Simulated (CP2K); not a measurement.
**GFN2-xTB run of GaNH3 (SMILES [NH2][GaH])**

Aim: the vertical ionisation energy of GaNH3 at GFN2-xTB, from 2 runs. 

The calculation is run with CP2K 2026.2.

8 further runs of the same task are left out: 7 that didn't finish, 1 set aside as unsound or not needed. Runs told in other sessions of the task aren't counted.

### 1 Starting point

GaNH3: 5 atoms, total charge 0, spin state doublet. As SMILES, `[NH2][GaH]`. Geometry: relaxed at PBE0-D4/def2-TZVP. This is one conformer, not always the lowest.

Bond lengths: N1–Ga2 1.825 Å, N1–H3 1.008 Å, N1–H4 1.006 Å, Ga2–H5 1.594 Å. Angles: N1–Ga2–H5 116.9°, Ga2–N1–H3 123.8°, Ga2–N1–H4 124.3°, H3–N1–H4 111.9°.

### 2 A single-point energy at GFN2-xTB

run.inp reads:

```
&FORCE_EVAL
    METHOD Quickstep
    &DFT
        MULTIPLICITY 2
        LSD T
        # Quickstep
        &QS
            METHOD XTB
            EPS_DEFAULT 1.0E-10
            &XTB
                GFN_TYPE TBLITE
                &TBLITE
                    METHOD GFN2
                &END TBLITE
                CHECK_ATOMIC_CHARGES F
            &END XTB
        &END QS
        # isolated system
        &POISSON
            PERIODIC NONE
            POISSON_SOLVER ANALYTIC
        &END POISSON
        # self-consistent field
        &SCF
            SCF_GUESS ATOMIC
            EPS_SCF 1.0E-07
            MAX_SCF 150
            ADDED_MOS 4
            &DIAGONALIZATION
                ALGORITHM STANDARD
            &END DIAGONALIZATION
            &MIXING
                METHOD DIRECT_P_MIXING
                ALPHA 0.4
            &END MIXING
            &SMEAR ON
                METHOD FERMI_DIRAC
                ELECTRONIC_TEMPERATURE [K] 300
                FIXED_MAGNETIC_MOMENT 1.0
            &END SMEAR
        &END SCF
        &PRINT
            &MOMENTS
                PERIODIC F
                REFERENCE COM
                MAX_MOMENT 1
            &END MOMENTS
            &MO ON
                ENERGIES T
                OCCUPATION_NUMBERS T
                NDIGITS 6
                &EACH
                    QS_SCF 0
                &END EACH
                ADD_LAST NUMERIC
            &END MO
            &HIRSHFELD OFF
            &END HIRSHFELD
        &END PRINT
    &END DFT
    &SUBSYS
        &CELL
            ABC 13.8 15.7 13.2
            PERIODIC NONE
        &END CELL
        &COORD
            N      6.753750     6.901700     6.711250
            Ga     7.781150     8.368600     7.063550
            H      6.018850     6.884400     6.021450
            H      6.850450     6.016400     7.178550
            H      7.473850     9.683600     6.216450
        &END COORD
    &END SUBSYS
&END FORCE_EVAL

&GLOBAL
    PROJECT_NAME run
    RUN_TYPE ENERGY
    PRINT_LEVEL MEDIUM
&END GLOBAL
```

Launch:

```bash
$ OMP_NUM_THREADS=1 cp2k.psmp -i run.inp > run.out 2>&1
```

What it wrote:

```text
CP2K| version string:                                       CP2K version 2026.2
 CP2K| Input file name                                                   run.inp

 GLOBAL| Basis set file name                                           BASIS_SET
 GLOBAL| Potential file name                                           POTENTIAL
 GLOBAL| Coordinate file name                                      __STD_INPUT__
 GLOBAL| Method name                                                        CP2K
 GLOBAL| Project name                                                        run
 GLOBAL| Run type                                                         ENERGY
 GLOBAL| FFT library                                                       FFTW3
 GLOBAL| Diagonalization library                                       ScaLAPACK
 GLOBAL| Global print level                                               MEDIUM
 GLOBAL| Total number of message passing processes                             1
 GLOBAL| Number of threads for this process                                    1
 GLOBAL| CPU model name                                                  UNKNOWN

 CELL| Volume [angstrom^3]:                                          2859.912000
 CELL| Vector a [angstrom]:      13.800     0.000     0.000   |a| =    13.800000
 CELL| Vector b [angstrom]:       0.000    15.700     0.000   |b| =    15.700000
 CELL| Vector c [angstrom]:       0.000     0.000    13.200   |c| =    13.200000
 CELL| Angle (b,c), alpha [degree]:                                    90.000000
 CELL| Angle (a,c), beta  [degree]:                                    90.000000
 CELL| Angle (a,b), gamma [degree]:                                    90.000000
 CELL| Numerically orthorhombic:                                             YES
 CELL| Periodicity                                                          NONE

 GENERATE|  Preliminary Number of Bonds generated:                             0
 GENERATE|  Achieved consistency in connectivity generation.

                  #####   #####        #     #   #     #       #
                 #     # #     #      #    ##### #     #   # #####  ####
                 #     # #           #       #   ###   #       #   #    #
                 #     #  #####     #        #   #  #  #   #   #   ######
                 #   # #       #   #         #   #   # #   #   #   #
                 #    #  #     #  #          #   #  #  # # #   #    #   #
                  #### #  #####  #           #   ###   ##  #   #     ###

                                   GFN2-xTB
                                 Version 0.0

 xTB| Parameter file                                             xTB1_parameters
 xTB| Basis expansion STO-NG                                                   6
 xTB| Basis expansion STO-NG for Hydrogen                                      4
 xTB| Repulsive pair potential accuracy                               0.1000E-09
 xTB| Repulsive enhancement factor                                      0.000000
 xTB| Halogen interaction potential                                            T
 xTB| Halogen interaction potential cutoff radius                         20.000
 xTB| Nonbonded interactions                                                   F
 xTB| vdW potential type:                                              DFTD3(BJ)
 xTB| D3 Dispersion: Parameter                                         dftd3.dat
 xTB| Huckel constants ks kp kd                        1.850     2.250     2.000
 xTB| Huckel constants ksp k2sh                                  2.080     2.850
 xTB| Mataga-Nishimoto exponent                                            2.000
 xTB| Repulsion potential exponent                                         1.500
 xTB| Coordination number scaling kcn(s) kcn(p) kc     0.006    -0.003    -0.005
 xTB| Electronegativity scaling                                           -0.007
 xTB| Halogen potential scaling kxr kx2                          1.300     0.440
 xTB| SCC mixer:                                                       AUTO
 xTB| tblite accuracy:                                                 1.000E+00
 xTB| tblite SCC mixer damping:                                            0.400
 xTB| tblite SCC mixer iterations:                                           250
 xTB| tblite SCC mixer memory:                                               250
 xTB| tblite SCC mixer solver:                                         GVD
 xTB| tblite SCC mixer omega0:                                         1.000E-02
 xTB| tblite SCC mixer min weight:                                     1.000E+00
 xTB| tblite SCC mixer max weight:                                     1.000E+05
 xTB| tblite SCC mixer weight factor:                                  1.000E-02

 ATOMIC KIND INFORMATION

  1. Atomic kind: N                                     Number of atoms:       1

     Orbital Basis Set                                                 N _STO-4G

       Number of orbital shell sets:                                           2
       Number of orbital shells:                                               2
       Number of primitive Cartesian functions:                                8
       Number of Cartesian basis functions:                                    4
       Number of spherical basis functions:                                    4
       Norm type:                                                              3

     AE Potential information for                                       Nitrogen
       Gaussian exponent of the core charge distribution:               3.555556
       Electronic configuration (s p d ...):                       2   3   0   0

[... 99 lines left out ...]
 Spin 2

 Number of electrons:                                                          5
 Number of occupied orbitals:                                                  5
 Number of molecular orbitals:                                                 9

 Number of orbital functions:                                                 16
 Number of independent orbital functions:                                     16

 SCF WAVEFUNCTION OPTIMIZATION

  Step     Update method      Time    Convergence         Total energy    Change
  ------------------------------------------------------------------------------
     1 TBLite/Diag 0.40E+00    0.0     0.66298056        -4.9574678737 -4.96E+00
     2 TBLite/Diag 0.40E+00    0.0     0.54745018        -5.5114045082 -5.54E-01
     3 TBLite/Diag 0.40E+00    0.0     0.07484000        -5.5795352653 -6.81E-02
     4 TBLite/Diag 0.40E+00    0.0     0.02182219        -5.5890676594 -9.53E-03
     5 TBLite/Diag 0.40E+00    0.0     0.01512980        -5.5922759613 -3.21E-03
     6 TBLite/Diag 0.40E+00    0.0     0.02210441        -5.5940668163 -1.79E-03
     7 TBLite/Diag 0.40E+00    0.0     0.00175751        -5.5940698878 -3.07E-06
     8 TBLite/Diag 0.40E+00    0.0     0.00399039        -5.5940979774 -2.81E-05
     9 TBLite/Diag 0.40E+00    0.0     0.00117307        -5.5941066643 -8.69E-06
    10 TBLite/Diag 0.40E+00    0.0     0.00006917        -5.5941066247  3.95E-08
    11 TBLite/Diag 0.40E+00    0.0     0.00003108        -5.5941066535 -2.87E-08
    12 TBLite/Diag 0.40E+00    0.0     0.00006096        -5.5941066723 -1.88E-08
    13 TBLite/Diag 0.40E+00    0.0     0.00000977        -5.5941066726 -3.65E-10
    14 TBLite/Diag 0.40E+00    0.0     0.00000090        -5.5941066726 -6.76E-13
    15 TBLite/Diag 0.40E+00    0.0     0.00000061        -5.5941066726 -1.26E-12
    16 TBLite/Diag 0.40E+00    0.0     0.00000003        -5.5941066726 -8.88E-16

  *** SCF run converged in    16 steps ***

  Core Hamiltonian energy:                                     -5.66128903284584
  Repulsive potential energy:                                   0.04889970314739
  Electrostatic energy:                                         0.02566578088348
  Self-consistent dispersion energy:                           -0.00143097438947
  Non-self consistent dispersion energy:                        0.00000000810128
  Correction for halogen bonding:                               0.00000000000000
  Electronic entropic energy:                                  -0.00000000000000
  Fermi energy:                                                -0.26898493917100

  Total energy:                                                -5.59410667262922
  Total energy (extrapolated to T->0):                         -5.59410667262922

 MULLIKEN POPULATION ANALYSIS

 # Atom  Element  Kind  Atomic population (alpha,beta)   Net charge  Spin moment
      1   N          1           2.775003     2.652911    -0.427915     0.122092
      2   Ga         2           1.698415     1.132527     0.169057     0.565888
      3   H          3           0.417471     0.416174     0.166355     0.001297
      4   H          3           0.409936     0.418522     0.171541    -0.008586
      5   H          3           0.699174     0.379865    -0.079039     0.319308
 # Total charge and spin         6.000000     5.000000     0.000000

 TB_DIPOLE| Dipole type                                             non-periodic
 TB_DIPOLE| Ref. Point [Bohr]      14.32490531      15.31144638      13.20173324
 TB_DIPOLE| Moment [a.u.]           0.02098982      -0.23929864       0.12108766
 TB_DIPOLE| Moment [Debye]          0.05335079      -0.60823642       0.30777409
 TB_DIPOLE| Derivative [a.u.]       0.00000000       0.00000000       0.00000000

 MO| ALPHA EIGENVALUES AND OCCUPATION NUMBERS
 MO|
 MO|  Index      Eigenvalue [a.u.]        Eigenvalue [eV]             Occupation
 MO|      1              -0.582699             -15.856054               1.000000
 MO|      2              -0.532869             -14.500093               1.000000
 MO|      3              -0.502191             -13.665310               1.000000
[... 12 lines of this table left out ...]
 MO|     16               1.027153              27.950250               0.000000
 MO| Sum:                                                               6.000000
 MO| E(Fermi):           -0.198543 a.u.         -5.402618 eV
 MO| Band gap:            0.166331 a.u.          4.526094 eV

 MO| BETA EIGENVALUES AND OCCUPATION NUMBERS
 MO|
 MO|  Index      Eigenvalue [a.u.]        Eigenvalue [eV]             Occupation
 MO|      1              -0.576965             -15.700004               1.000000
 MO|      2              -0.517086             -14.070617               1.000000
 MO|      3              -0.498336             -13.560399               1.000000
[... 5 lines of this table left out ...]
 MO|      9              -0.070735              -1.924788               0.000000
 MO| Sum:                                                               5.000000
 MO| E(Fermi):           -0.339427 a.u.         -9.236287 eV

 ENERGY| Total FORCE_EVAL ( QS ) energy [hartree]             -5.594106672629223

 MEMORY| Estimated peak process memory [MiB]                                 139

 -------------------------------------------------------------------------------
 ----                             MULTIGRID INFO                            ----
 -------------------------------------------------------------------------------
 total grid count     :           506              cutoff [a.u.]            1.00

 -------------------------------------------------------------------------------
 -                                                                             -
 -                                T I M I N G                                  -
 -                                                                             -
 -------------------------------------------------------------------------------
 SUBROUTINE                       CALLS  ASD         SELF TIME        TOTAL TIME
                                MAXIMUM       AVERAGE  MAXIMUM  AVERAGE  MAXIMUM
 CP2K                                 1  1.0    0.003    0.003    0.051    0.051
 qs_energies                          1  2.0    0.000    0.000    0.043    0.043
 scf_env_do_scf                       1  3.0    0.000    0.000    0.040    0.040
 scf_env_do_scf_inner_loop           16  4.0    0.003    0.003    0.040    0.040
 qs_scf_new_mos                      16  5.0    0.000    0.000    0.030    0.030
 calculate_dm_sparse                 34  6.0    0.000    0.000    0.019    0.019
 cp_dbcsr_plus_fm_fm_t               34  7.0    0.000    0.000    0.019    0.019
 dbcsr_multiply_generic              34  8.0    0.001    0.001    0.014    0.014
 make_m2s                            68  9.0    0.000    0.000    0.007    0.007
 copy_dbcsr_to_fm                    64  6.4    0.000    0.000    0.006    0.006
 qs_diis_b_step                      15  6.0    0.000    0.000    0.005    0.005
 dbcsr_complete_redistribute        131  8.2    0.002    0.002    0.005    0.005
 qs_ks_update_qs_env                 16  5.0    0.000    0.000    0.004    0.004
 multiply_cannon                     34  9.0    0.002    0.002    0.004    0.004
 rebuild_ks_matrix                   16  6.0    0.000    0.000    0.004    0.004
 -------------------------------------------------------------------------------

 -------------------------------------------------------------------------------
```

It took 0.31 s on 1 thread of Arm Neoverse V1, shared host.

[end of part 1 of 2]
